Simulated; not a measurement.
# ClH10N2Si3 radical (built from SMILES Cl.[SiH3]N[SiH]N[SiH3]): search for a transition state

Wanted: the transition state of a four-centre ligand exchange (form Si1–Cl8, N2–H7 and break Si1–N2, H7–Cl8). The guess is relaxed with those distances held, a saddle search follows, and vibrations and two downhill relaxations check it.

The runs use an electronic-structure code, Gaussian basis; PBE0-D4, def2-SVP first, then def2-TZVP.

152 further runs of the same task are left out: 152 set aside as unsound or not needed.

### 1 Where the work starts

The guess: 16 atoms, charge 0, spin multiplicity 2.

Atoms are counted from 1 here; the program's logs count them from 0.

Bond lengths: Si1–N2 1.838 Å, Si1–N4 1.735 Å, Si1–H6 1.459 Å, N2–Si3 1.780 Å, N2–H7 1.184 Å, N2–H9 1.017 Å, Si3–H10 1.463 Å, Si3–H11 1.462 Å, Si3–H12 1.454 Å, N4–Si5 1.742 Å, N4–H13 1.007 Å, Si5–H14 1.465 Å, Si5–H15 1.467 Å, Si5–H16 1.462 Å. Angles: N2–Si1–N4 104.9°, N2–Si1–H6 104.5°, N4–Si1–H6 111.7°, Si1–N2–Si3 119.9°, Si1–N2–H7 93.0°, Si1–N2–H9 111.4°, Si3–N2–H7 111.2°, Si3–N2–H9 112.3°, H7–N2–H9 106.8°, N2–Si3–H10 104.6°, N2–Si3–H11 109.6°, N2–Si3–H12 105.0°, H10–Si3–H11 110.4°, H10–Si3–H12 114.6°, H11–Si3–H12 112.2°, Si1–N4–Si5 129.9°, Si1–N4–H13 115.0°, Si5–N4–H13 113.7° and more.

Geometry (Å):

```xyz
16
charge 0, multiplicity 2
Si    0.63110    1.03520    0.83440
N     1.13190   -0.54880    0.04760
Si    0.97100   -0.75520   -1.71300
N    -1.03020    1.25210    0.38350
Si   -2.39100    0.18270    0.58480
H     0.77390    0.79440    2.26580
H     2.26630   -0.41770    0.36180
Cl    3.57190    0.36130    1.00180
H     0.77420   -1.34900    0.56360
H     1.41030   -2.12760   -1.96510
H    -0.42950   -0.58830   -2.09950
H     1.82540    0.26920   -2.29160
H    -1.28950    2.19770    0.15480
H    -1.90440   -1.17670    0.33430
H    -2.93180    0.27070    1.94550
H    -3.37960    0.60000   -0.40860
```

Distances that are to change: Si1–Cl8 3.02 Å, N2–H7 1.18 Å, Si1–N2 1.84 Å, H7–Cl8 1.65 Å.

### 2 Relaxing the guess with the reacting distances held

File hold/in.yaml:

```yaml
crystal:
  periodic: [false, false, false]
  atoms:
    - {symbol: Si, position_ang: [0.631100, 1.035200, 0.834400]}
    - {symbol: N, position_ang: [1.131900, -0.548800, 0.047600]}
    - {symbol: Si, position_ang: [0.971000, -0.755200, -1.713000]}
    - {symbol: N, position_ang: [-1.030200, 1.252100, 0.383500]}
    - {symbol: Si, position_ang: [-2.391000, 0.182700, 0.584800]}
    - {symbol: H, position_ang: [0.773900, 0.794400, 2.265800]}
    - {symbol: H, position_ang: [2.266300, -0.417700, 0.361800]}
    - {symbol: Cl, position_ang: [3.571900, 0.361300, 1.001800]}
    - {symbol: H, position_ang: [0.774200, -1.349000, 0.563600]}
    - {symbol: H, position_ang: [1.410300, -2.127600, -1.965100]}
    - {symbol: H, position_ang: [-0.429500, -0.588300, -2.099500]}
    - {symbol: H, position_ang: [1.825400, 0.269200, -2.291600]}
    - {symbol: H, position_ang: [-1.289500, 2.197700, 0.154800]}
    - {symbol: H, position_ang: [-1.904400, -1.176700, 0.334300]}
    - {symbol: H, position_ang: [-2.931800, 0.270700, 1.945500]}
    - {symbol: H, position_ang: [-3.379600, 0.600000, -0.408600]}
basis:
  gaussian: {orbitals: def2-SVP}
magnetization: {spin_polarized: true, initial_magnetization: 1}
hamiltonian: {xc: pbe0, dispersion: d4}
relax: {f_tol: 0.04, max_steps: 150, escape_saddle: false, constraints: [{distance: [0, 7]}, {distance: [1, 6]}, {distance: [0, 1]}, {distance: [6, 7]}]}
```

Command:

```sh
$ dft run in.yaml --threads 4 --pin off --events-out ev --progress --plain --max-ram 66560MiB --backend cpu
```

Further steps of the session: Force constants to start from; Saddle search in the small basis; Saddle search in triple zeta; Vibrations at the point found; Relaxing after a step of 0.30 Å one way along the mode; Relaxing after a step of 0.30 Å the other way along the mode.

**Question.** What will these runs give? Wanted: imaginary mode; barrier from the start side; barrier from the end side; energy of the step; pairs that change; zero-point energy at the saddle.

The runs gave:

| quantity | value |
| --- | --- |
| imaginary mode | 630i cm⁻¹ |
| barrier from the start side | 0.379 eV |
| barrier from the end side | 0.489 eV |
| energy of the step | -0.110 eV |
| pairs that change | Si1–Cl8 formed, N2–H7 formed, H7–Cl8 broken |
| zero-point energy at the saddle | 2.696 eV |

The point has a single imaginary mode (630i cm⁻¹), as a transition state must. It joins the planned start and end. At PBE0-D4/def2-TZVP the electronic barrier is 0.379 eV, about 15 kT at 298 K, and the step runs 0.110 eV downhill. A step off the saddle overshot and began above it in energy, so the link to its end is likely but not proven.

Cost: 160 of the runs behind this (inputs of 2 to 16 atoms) took 0.25 s to 4.4 min of wall time each (median 6.3 s), on 4 threads of AMD EPYC 7R13, plus one NVIDIA H100 GPU for 82 of the runs. Among them: PBE0-D4/def2-SVP (5 runs, 16 atoms), 3.8 s to 4.4 min each on 4 threads; PBE0-D4/def2-TZVP relaxation (4 runs, 2 to 14 atoms), 1.9 s to 1.7 min each on 4 threads, plus one NVIDIA H100 GPU for 2 of the runs; PBE0-D4/def2-TZVP (2 runs, 16 atoms), 55 s to 2 min each on one NVIDIA H100 GPU, with 4 threads; PBE0-D4/def2-TZVP vibrational analysis (7 runs, 2 to 16 atoms), 3.1 s to 3.3 min each on 4 threads, plus one NVIDIA H100 GPU for 5 of the runs. Each time covers all that its run computed. The hosts and some GPUs were shared, and the program was a development build.
